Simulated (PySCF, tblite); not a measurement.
# C10H14SSi2, an adsorbate on a surface model (graphene edge): infrared bands, NMR shifts and interaction energy, part 3 of 3

tblite 0.8.0 and PySCF 2.14.0. Atoms count from 0, parts from 1. The steps go on from the part before.

## Step 6: Counterpoise and decomposition: PW6B95-D3(BJ)/def2-SVP

Job settings and geometry (Å):

```
{"job": {"kind": "inter", "xc": "PW6B95", "basis": "def2-SVP", "disp": "d3bj"}, "charge": 0, "multiplicity": 1, "parts": [{"atoms": "0-18", "charge": 0, "multiplicity": 1}, {"atoms": "19-26", "charge": 0, "multiplicity": 1}]}
C      2.847924    -0.458867    -0.421760
C      2.492611     0.745848     0.210501
C      1.174801     1.054355     0.423813
C      0.148600     0.166090     0.027524
C      0.506375    -1.040798    -0.636654
C      1.876473    -1.326388    -0.845857
C     -0.510420    -1.926431    -1.064788
C     -1.828717    -1.633793    -0.837190
C     -2.191939    -0.456063    -0.161194
C     -1.227954     0.425440     0.261869
S     -1.646933     1.897805     1.142747
H      3.895935    -0.691217    -0.575286
H      3.269953     1.430781     0.529307
H      0.908107     1.991192     0.898622
H      2.144106    -2.250239    -1.347799
H     -0.228083    -2.840717    -1.574903
H     -2.609249    -2.310690    -1.165244
H     -3.241240    -0.253761     0.023568
H     -2.963194     1.746526     1.098718
Si    -0.744334     0.990347     6.079317
Si    -1.178690     1.363104     3.799756
H     -0.728547     2.169950     6.948814
H      0.552369     0.380031     6.386806
H     -1.665376     0.102611     6.794355
H      0.086269     1.846734     3.269004
H     -1.576338     0.066220     3.273171
H     -2.239675     2.359469     3.761610
```

Method: PW6B95-D3(BJ)/def2-SVP interaction energy, counterpoise and uncorrected, gas phase.

Standard output:

```text
part 1, own basis, geometry of the cluster
coarse grid: 77896 points
cycle   1  E = -784.4724991947  dE =  2.091e+00  |g| = 3.738e-01  |ddm| = 5.939e+00
cycle   2  E = -784.4791361523  dE = -6.637e-03  |g| = 3.651e-01  |ddm| = 1.185e+00
cycle   3  E = -784.5147027126  dE = -3.557e-02  |g| = 8.683e-02  |ddm| = 5.412e-01
cycle   4  E = -784.5162526643  dE = -1.550e-03  |g| = 4.780e-02  |ddm| = 1.717e-01
cycle   5  E = -784.5168727437  dE = -6.201e-04  |g| = 1.260e-02  |ddm| = 7.594e-02
cycle   6  E = -784.5169151459  dE = -4.240e-05  |g| = 2.958e-03  |ddm| = 1.947e-02
cycle   7  E = -784.5169174079  dE = -2.262e-06  |g| = 8.048e-04  |ddm| = 4.215e-03
final grid: 166808 points
cycle   8  E = -784.5173790762  dE = -2.538e-07  |g| = 1.191e-03  |ddm| = 1.042e-02
cycle   9  E = -784.5173784847  dE =  5.915e-07  |g| = 1.870e-03  |ddm| = 3.921e-03
cycle  10  E = -784.5173794739  dE = -9.892e-07  |g| = 1.587e-04  |ddm| = 2.367e-03
cycle  11  E = -784.5173794805  dE = -6.592e-09  |g| = 4.223e-05  |ddm| = 2.398e-04
cycle  12  E = -784.5173794810  dE = -4.575e-10  |g| = 1.632e-05  |ddm| = 7.725e-05
converged SCF energy = -784.5173794810

part 2, own basis, geometry of the cluster
coarse grid: 27656 points
cycle   1  E = -582.8969411744  dE = -2.589e-01  |g| = 1.072e-01  |ddm| = 2.323e+00
cycle   2  E = -582.9001857974  dE = -3.245e-03  |g| = 5.215e-02  |ddm| = 2.371e-01
cycle   3  E = -582.9013318248  dE = -1.146e-03  |g| = 1.240e-02  |ddm| = 9.924e-02
cycle   4  E = -582.9013951158  dE = -6.329e-05  |g| = 1.217e-03  |ddm| = 1.976e-02
cycle   5  E = -582.9013957515  dE = -6.358e-07  |g| = 2.096e-04  |ddm| = 2.694e-03
final grid: 56088 points
cycle   6  E = -582.9012748630  dE = -3.571e-08  |g| = 8.513e-05  |ddm| = 7.466e-04
cycle   7  E = -582.9012748650  dE = -1.938e-09  |g| = 6.014e-05  |ddm| = 2.765e-04
cycle   8  E = -582.9012748666  dE = -1.628e-09  |g| = 4.066e-06  |ddm| = 1.077e-04
cycle   9  E = -582.9012748666  dE = -5.230e-12  |g| = 5.583e-07  |ddm| = 6.721e-06
converged SCF energy = -582.9012748666

part 1, own basis, relaxed alone
coarse grid: 77896 points
cycle   1  E = -784.4728637328  dE =  2.098e+00  |g| = 3.746e-01  |ddm| = 5.936e+00
cycle   2  E = -784.4789328131  dE = -6.069e-03  |g| = 3.685e-01  |ddm| = 1.194e+00
cycle   3  E = -784.5153019986  dE = -3.637e-02  |g| = 8.757e-02  |ddm| = 5.493e-01
cycle   4  E = -784.5168874178  dE = -1.585e-03  |g| = 4.802e-02  |ddm| = 1.724e-01
cycle   5  E = -784.5175128355  dE = -6.254e-04  |g| = 1.275e-02  |ddm| = 7.610e-02
cycle   6  E = -784.5175561980  dE = -4.336e-05  |g| = 2.987e-03  |ddm| = 1.964e-02
cycle   7  E = -784.5175585056  dE = -2.308e-06  |g| = 8.032e-04  |ddm| = 4.225e-03
final grid: 166808 points
cycle   8  E = -784.5175607640  dE = -5.637e-07  |g| = 1.205e-03  |ddm| = 1.403e-02
cycle   9  E = -784.5175601598  dE =  6.042e-07  |g| = 1.890e-03  |ddm| = 4.258e-03
cycle  10  E = -784.5175611686  dE = -1.009e-06  |g| = 1.702e-04  |ddm| = 2.413e-03
cycle  11  E = -784.5175611759  dE = -7.225e-09  |g| = 5.541e-05  |ddm| = 2.621e-04
cycle  12  E = -784.5175611766  dE = -7.717e-10  |g| = 2.154e-05  |ddm| = 9.508e-05
converged SCF energy = -784.5175611766

part 2, own basis, relaxed alone
coarse grid: 27656 points
cycle   1  E = -582.8998553553  dE = -2.538e-01  |g| = 1.119e-01  |ddm| = 2.321e+00
cycle   2  E = -582.9028608740  dE = -3.006e-03  |g| = 6.026e-02  |ddm| = 1.930e-01
cycle   3  E = -582.9043084519  dE = -1.448e-03  |g| = 1.264e-02  |ddm| = 9.412e-02
cycle   4  E = -582.9043735449  dE = -6.509e-05  |g| = 1.190e-03  |ddm| = 1.827e-02
cycle   5  E = -582.9043741633  dE = -6.184e-07  |g| = 1.966e-04  |ddm| = 2.667e-03
final grid: 56088 points
cycle   6  E = -582.9042806849  dE = -2.412e-08  |g| = 4.872e-05  |ddm| = 5.429e-04
cycle   7  E = -582.9042806855  dE = -5.581e-10  |g| = 3.539e-05  |ddm| = 1.239e-04
cycle   8  E = -582.9042806860  dE = -5.159e-10  |g| = 2.407e-06  |ddm| = 4.861e-05
converged SCF energy = -582.9042806860

cluster
final grid: 222888 points
cycle   1  E = -1367.4094104343  dE = -1.644e-02  |g| = 4.611e-02  |ddm| = 7.485e-01
cycle   2  E = -1367.4098040842  dE = -3.936e-04  |g| = 3.607e-02  |ddm| = 1.897e-01
cycle   3  E = -1367.4101772599  dE = -3.732e-04  |g| = 1.029e-02  |ddm| = 8.682e-02
cycle   4  E = -1367.4102044985  dE = -2.724e-05  |g| = 4.157e-03  |ddm| = 1.855e-02
cycle   5  E = -1367.4102094499  dE = -4.951e-06  |g| = 1.119e-03  |ddm| = 7.737e-03
cycle   6  E = -1367.4102097983  dE = -3.485e-07  |g| = 3.331e-04  |ddm| = 1.805e-03
cycle   7  E = -1367.4102098285  dE = -3.013e-08  |g| = 7.645e-05  |ddm| = 5.491e-04
cycle   8  E = -1367.4102098299  dE = -1.440e-09  |g| = 4.137e-05  |ddm| = 1.549e-04
cycle   9  E = -1367.4102098304  dE = -4.384e-10  |g| = 1.193e-05  |ddm| = 6.432e-05
converged SCF energy = -1367.4102098304

part 1 in the basis of the cluster
final grid: 222888 points
cycle   1  E = -784.5198709253  dE = -2.483e-03  |g| = 7.422e-03  |ddm| = 2.624e-01
cycle   2  E = -784.5199120495  dE = -4.112e-05  |g| = 3.787e-03  |ddm| = 3.101e-02
cycle   3  E = -784.5199143241  dE = -2.275e-06  |g| = 2.935e-03  |ddm| = 1.053e-02
cycle   4  E = -784.5199166065  dE = -2.282e-06  |g| = 1.219e-03  |ddm| = 5.273e-03
cycle   5  E = -784.5199170199  dE = -4.134e-07  |g| = 3.230e-04  |ddm| = 1.622e-03
cycle   6  E = -784.5199170112  dE =  8.632e-09  |g| = 1.934e-04  |ddm| = 8.764e-04
cycle   7  E = -784.5199170614  dE = -5.021e-08  |g| = 1.236e-03  |ddm| = 5.350e-04
cycle   8  E = -784.5199170477  dE =  1.376e-08  |g| = 1.098e-03  |ddm| = 6.806e-05
cycle   9  E = -784.5199170111  dE =  3.655e-08  |g| = 1.885e-04  |ddm| = 4.939e-04
cycle  10  E = -784.5199170107  dE =  4.720e-10  |g| = 1.737e-04  |ddm| = 7.202e-05
cycle  11  E = -784.5199170092  dE =  1.463e-09  |g| = 1.657e-04  |ddm| = 7.591e-05
...
cycle 153  E = -784.5199170166  dE =  8.349e-10  |g| = 8.511e-05  |ddm| = 1.988e-04
cycle 154  E = -784.5199170202  dE = -3.581e-09  |g| = 1.296e-04  |ddm| = 3.879e-04
cycle 155  E = -784.5199170253  dE = -5.113e-09  |g| = 3.220e-04  |ddm| = 5.266e-04
cycle 156  E = -784.5199170193  dE =  6.000e-09  |g| = 5.579e-05  |ddm| = 3.960e-04
cycle 157  E = -784.5199170169  dE =  2.346e-09  |g| = 6.000e-05  |ddm| = 3.526e-04
cycle 158  E = -784.5199170157  dE =  1.196e-09  |g| = 7.075e-05  |ddm| = 1.268e-04
cycle 159  E = -784.5199170163  dE = -5.084e-10  |g| = 6.350e-05  |ddm| = 7.067e-05
cycle 160  E = -784.5199170183  dE = -2.006e-09  |g| = 4.318e-05  |ddm| = 2.832e-04
not converged; second-order solver
second-order solver failed: KeyError
SCF not converged, last energy = -784.5199170183

part 2 in the basis of the cluster
final grid: 222888 points
cycle   1  E = -582.9018874646  dE = -6.175e-04  |g| = 2.037e-03  |ddm| = 2.289e-01
cycle   2  E = -582.9018898021  dE = -2.337e-06  |g| = 3.659e-04  |ddm| = 1.319e-02
cycle   3  E = -582.9018898460  dE = -4.391e-08  |g| = 2.460e-04  |ddm| = 1.377e-03
cycle   4  E = -582.9018898729  dE = -2.693e-08  |g| = 1.721e-05  |ddm| = 4.165e-04
cycle   5  E = -582.9018898730  dE = -9.015e-11  |g| = 2.826e-06  |ddm| = 3.239e-05
converged SCF energy = -582.9018898730
```

It took 29 min on 1 thread of Arm Neoverse N1, shared host; peak memory 2.1 GiB.

Diagnosis: The job runs 7 SCFs, and not all converged: the worst ends at a gradient of 4.3e-05 after 160 cycles. Numbers from the part that failed are no properties of the molecule.

## Step 7: Counterpoise and decomposition: HSE06-D3(BJ)/6-31G*

Settings changed since step 6:

```diff
@@ -1,2 +1,2 @@
-{"job": {"kind": "inter", "xc": "PW6B95", "basis": "def2-SVP", "disp": "d3bj"}, "charge": 0, "multiplicity": 1, "parts": [{"atoms": "0-18", "charge": 0, "multiplicity": 1}, {"atoms": "19-26", "charge": 0, "multiplicity": 1}]}
+{"job": {"kind": "inter", "xc": "HSE06", "basis": "6-31G*", "disp": "d3bj"}, "charge": 0, "multiplicity": 1, "parts": [{"atoms": "0-18", "charge": 0, "multiplicity": 1}, {"atoms": "19-26", "charge": 0, "multiplicity": 1}]}
 C      2.847924    -0.458867    -0.421760
```

Level: HSE06-D3(BJ)/6-31G* interaction energy, counterpoise and uncorrected, gas phase.

Standard output:

```text
part 1, own basis, geometry of the cluster
coarse grid: 17448 points
cycle   1  E = -783.5568454221  dE =  2.052e+00  |g| = 4.311e-01  |ddm| = 4.835e+00
cycle   2  E = -783.5523438729  dE =  4.502e-03  |g| = 4.601e-01  |ddm| = 1.173e+00
cycle   3  E = -783.6105725425  dE = -5.823e-02  |g| = 1.027e-01  |ddm| = 6.842e-01
cycle   4  E = -783.6130651615  dE = -2.493e-03  |g| = 5.108e-02  |ddm| = 1.856e-01
cycle   5  E = -783.6137697293  dE = -7.046e-04  |g| = 1.636e-02  |ddm| = 7.701e-02
cycle   6  E = -783.6138437311  dE = -7.400e-05  |g| = 4.063e-03  |ddm| = 2.387e-02
cycle   7  E = -783.6138479725  dE = -4.241e-06  |g| = 1.185e-03  |ddm| = 5.654e-03
final grid: 166808 points
cycle   8  E = -783.5060663409  dE = -4.668e-05  |g| = 6.878e-03  |ddm| = 3.937e-02
cycle   9  E = -783.5060569434  dE =  9.397e-06  |g| = 8.840e-03  |ddm| = 2.072e-02
cycle  10  E = -783.5060798438  dE = -2.290e-05  |g| = 1.472e-03  |ddm| = 1.305e-02
cycle  11  E = -783.5060804140  dE = -5.703e-07  |g| = 3.790e-04  |ddm| = 2.095e-03
cycle  12  E = -783.5060804510  dE = -3.696e-08  |g| = 1.425e-04  |ddm| = 5.957e-04
cycle  13  E = -783.5060804561  dE = -5.122e-09  |g| = 4.411e-05  |ddm| = 2.028e-04
cycle  14  E = -783.5060804566  dE = -5.136e-10  |g| = 1.894e-05  |ddm| = 7.479e-05
converged SCF energy = -783.5060804566

part 2, own basis, geometry of the cluster
coarse grid: 6968 points
cycle   1  E = -582.3279090528  dE = -2.507e-01  |g| = 9.186e-02  |ddm| = 2.161e+00
cycle   2  E = -582.3306042970  dE = -2.695e-03  |g| = 3.897e-02  |ddm| = 2.437e-01
cycle   3  E = -582.3313062342  dE = -7.019e-04  |g| = 1.362e-02  |ddm| = 1.074e-01
cycle   4  E = -582.3313933222  dE = -8.709e-05  |g| = 1.771e-03  |ddm| = 2.669e-02
cycle   5  E = -582.3313946057  dE = -1.283e-06  |g| = 1.471e-04  |ddm| = 3.465e-03
final grid: 56088 points
cycle   6  E = -582.3023153201  dE = -1.758e-06  |g| = 6.496e-04  |ddm| = 7.200e-03
cycle   7  E = -582.3023153594  dE = -3.930e-08  |g| = 4.401e-04  |ddm| = 1.753e-03
cycle   8  E = -582.3023154748  dE = -1.154e-07  |g| = 4.895e-05  |ddm| = 7.474e-04
cycle   9  E = -582.3023154758  dE = -1.060e-09  |g| = 4.859e-06  |ddm| = 8.053e-05
cycle  10  E = -582.3023154759  dE = -1.069e-11  |g| = 5.204e-07  |ddm| = 9.383e-06
converged SCF energy = -582.3023154759

part 1, own basis, relaxed alone
coarse grid: 17448 points
cycle   1  E = -783.5580169213  dE =  2.060e+00  |g| = 4.318e-01  |ddm| = 4.840e+00
cycle   2  E = -783.5524759816  dE =  5.541e-03  |g| = 4.643e-01  |ddm| = 1.183e+00
cycle   3  E = -783.6118973417  dE = -5.942e-02  |g| = 1.049e-01  |ddm| = 6.957e-01
cycle   4  E = -783.6145343627  dE = -2.637e-03  |g| = 5.125e-02  |ddm| = 1.887e-01
cycle   5  E = -783.6152415975  dE = -7.072e-04  |g| = 1.660e-02  |ddm| = 7.723e-02
cycle   6  E = -783.6153176857  dE = -7.609e-05  |g| = 4.105e-03  |ddm| = 2.414e-02
cycle   7  E = -783.6153220187  dE = -4.333e-06  |g| = 1.193e-03  |ddm| = 5.700e-03
final grid: 166808 points
cycle   8  E = -783.5061218809  dE = -5.490e-05  |g| = 6.802e-03  |ddm| = 4.894e-02
cycle   9  E = -783.5061121691  dE =  9.712e-06  |g| = 8.852e-03  |ddm| = 2.088e-02
cycle  10  E = -783.5061350311  dE = -2.286e-05  |g| = 1.500e-03  |ddm| = 1.316e-02
cycle  11  E = -783.5061356987  dE = -6.676e-07  |g| = 3.652e-04  |ddm| = 2.113e-03
cycle  12  E = -783.5061357314  dE = -3.268e-08  |g| = 1.562e-04  |ddm| = 5.854e-04
cycle  13  E = -783.5061357375  dE = -6.182e-09  |g| = 4.689e-05  |ddm| = 2.230e-04
cycle  14  E = -783.5061357381  dE = -5.984e-10  |g| = 1.948e-05  |ddm| = 7.807e-05
converged SCF energy = -783.5061357381

part 2, own basis, relaxed alone
coarse grid: 6968 points
cycle   1  E = -582.3314871831  dE = -2.470e-01  |g| = 9.240e-02  |ddm| = 2.157e+00
cycle   2  E = -582.3340223059  dE = -2.535e-03  |g| = 3.695e-02  |ddm| = 1.610e-01
cycle   3  E = -582.3345628177  dE = -5.405e-04  |g| = 1.313e-02  |ddm| = 6.825e-02
cycle   4  E = -582.3346353890  dE = -7.257e-05  |g| = 2.028e-03  |ddm| = 2.162e-02
cycle   5  E = -582.3346371516  dE = -1.763e-06  |g| = 1.148e-04  |ddm| = 3.710e-03
final grid: 56088 points
cycle   6  E = -582.3057740550  dE = -1.624e-06  |g| = 6.104e-04  |ddm| = 7.413e-03
cycle   7  E = -582.3057741485  dE = -9.348e-08  |g| = 4.559e-04  |ddm| = 1.678e-03
cycle   8  E = -582.3057742211  dE = -7.262e-08  |g| = 3.958e-05  |ddm| = 7.404e-04
cycle   9  E = -582.3057742218  dE = -7.013e-10  |g| = 4.507e-06  |ddm| = 6.359e-05
converged SCF energy = -582.3057742218

cluster
final grid: 222888 points
cycle   1  E = -1365.7983004911  dE = -1.890e-02  |g| = 5.078e-02  |ddm| = 9.134e-01
cycle   2  E = -1365.7984503225  dE = -1.498e-04  |g| = 4.707e-02  |ddm| = 2.075e-01
cycle   3  E = -1365.7991113293  dE = -6.610e-04  |g| = 1.400e-02  |ddm| = 1.025e-01
cycle   4  E = -1365.7991659319  dE = -5.460e-05  |g| = 3.521e-03  |ddm| = 2.065e-02
cycle   5  E = -1365.7991688324  dE = -2.900e-06  |g| = 1.617e-03  |ddm| = 5.455e-03
cycle   6  E = -1365.7991694773  dE = -6.449e-07  |g| = 5.373e-04  |ddm| = 2.378e-03
cycle   7  E = -1365.7991696346  dE = -1.573e-07  |g| = 1.535e-04  |ddm| = 9.176e-04
cycle   8  E = -1365.7991695656  dE =  6.898e-08  |g| = 4.918e-05  |ddm| = 2.251e-04
cycle   9  E = -1365.7991695726  dE = -6.944e-09  |g| = 1.407e-05  |ddm| = 7.060e-05
cycle  10  E = -1365.7991695663  dE =  6.239e-09  |g| = 5.084e-06  |ddm| = 2.190e-05
cycle  11  E = -1365.7991695726  dE = -6.301e-09  |g| = 1.139e-06  |ddm| = 7.246e-06
cycle  12  E = -1365.7991695726  dE = -1.364e-12  |g| = 3.723e-07  |ddm| = 1.664e-06
converged SCF energy = -1365.7991695726

part 1 in the basis of the cluster
final grid: 222888 points
cycle   1  E = -783.5074023106  dE = -1.313e-03  |g| = 3.179e-03  |ddm| = 2.942e-01
cycle   2  E = -783.5074037333  dE = -1.423e-06  |g| = 2.978e-03  |ddm| = 1.296e-02
cycle   3  E = -783.5074058697  dE = -2.136e-06  |g| = 1.406e-03  |ddm| = 5.982e-03
cycle   4  E = -783.5074063799  dE = -5.102e-07  |g| = 4.977e-04  |ddm| = 2.173e-03
cycle   5  E = -783.5074064445  dE = -6.466e-08  |g| = 1.442e-04  |ddm| = 6.414e-04
cycle   6  E = -783.5074064499  dE = -5.356e-09  |g| = 4.601e-05  |ddm| = 2.215e-04
cycle   7  E = -783.5074064505  dE = -6.053e-10  |g| = 1.287e-05  |ddm| = 6.950e-05
converged SCF energy = -783.5074064505

part 2 in the basis of the cluster
final grid: 222888 points
cycle   1  E = -582.3028487379  dE = -5.334e-04  |g| = 1.320e-03  |ddm| = 2.327e-01
cycle   2  E = -582.3028497135  dE = -9.756e-07  |g| = 3.354e-04  |ddm| = 7.259e-03
cycle   3  E = -582.3028497585  dE = -4.503e-08  |g| = 1.780e-04  |ddm| = 1.105e-03
cycle   4  E = -582.3028497662  dE = -7.681e-09  |g| = 2.551e-05  |ddm| = 3.317e-04
cycle   5  E = -582.3028497665  dE = -2.616e-10  |g| = 2.042e-06  |ddm| = 4.672e-05
converged SCF energy = -582.3028497665

Interaction energy (kcal/mol)
  counterpoise        3.709
  uncorrected         2.547
  dispersion part    -3.248
  deformation         2.195
  binding             5.904

Decomposition of the uncorrected value (kcal/mol)
  electrostatic     -23.772
  Pauli              41.973
  orbital           -12.406
  dispersion         -3.248

Charge of each part in the cluster: 0.055 -0.055
```

Wall time 5.1 min (1 thread of Arm Neoverse N1, shared host); peak memory 0.98 GiB.

In short: 3.71 kcal/mol with counterpoise, basis-set superposition error 1.16.

## Step 8: Side by side

Energies in kcal/mol, with wall time:

| run | counterpoise | BSSE | electrostatic | Pauli | orbital | dispersion | time |
| --- | --- | --- | --- | --- | --- | --- | --- |
| PBE0-D3(BJ)/def2-SVP | 3.81 | 1.91 | -22.04 | 38.70 | -11.39 | -3.37 | 3.7 min |
| HSE06-D3(BJ)/6-31G* | 3.71 | 1.16 | -23.77 | 41.97 | -12.41 | -3.25 | 5.1 min |

## Step 9: Summary of results

The summary covers parts 1 to 3.

| quantity | value |
| --- | --- |
| binding energy (GFN1-xTB) | -11.75 kcal/mol |
| strongest single infrared mode (GFN1-xTB) | 806 cm⁻¹ |
| shieldings of C (PBE0/pcSseg-1) | C4 48.3, C9 49.2, C5 51.5, C0 53.2, C3 53.6, C6 53.9, C1 54.0, C7 54.5 ppm and more |
| largest proton shift on binding | H24, +1.26 ppm |
| interaction energy, counterpoise (PBE0-D3(BJ)/def2-SVP) | 3.81 kcal/mol |
| superposition error | 1.91 kcal/mol |
| binding energy (with deformation) | 5.77 kcal/mol |
| ΔG of binding, 298 K, 1 atm (xTB thermal terms) | +18.9 kcal/mol |
| range of the interaction energy over the runs of this table | 3.71 to 3.81 kcal/mol |
| runs | 6, of which 1 failed and 0 ended on unsound input |

In words: At its xTB geometry the search ends with the contact Si20···S10 (tetrel bond, 2.75 Å); 4 starts can't prove it the lowest minimum. At GFN1-xTB the lowest mode is imaginary (22i cm⁻¹), so the geometry is not a minimum there. At PBE0/pcSseg-1: The largest span, 328 ppm, is at S10, where the paramagnetic term is -583 ppm. NICS(1)zz of -29 ppm above the planar ring from C0 marks a diatropic (aromatic) ring current. NICS(1)zz of -27 ppm above the planar ring from C3 marks a diatropic (aromatic) ring current. On binding (GIAO PBE0/pcSseg-1 NMR shielding, non-relativistic, gas phase), H24 moves most among the protons, 1.26 ppm downfield. With harmonic xTB thermal terms the free energy of binding in the gas phase is about +18.9 kcal/mol; soft modes make that rough, and the xTB geometry has an imaginary mode. The geometry is that of tight binding, not a minimum at this level, so the binding values are rough. Tight binding gave -11.75 kcal/mol, but at this level the parts repel at that geometry, so the contacts that the search found are not borne out. The interaction energy runs from 3.71 (HSE06-D3(BJ)/6-31G*) to 3.81 kcal/mol (PBE0-D3(BJ)/def2-SVP). A capped cluster stands for the solid here, so long-range fields and strain are missing, and bands or shifts of the capping hydrogens have no counterpart in it.
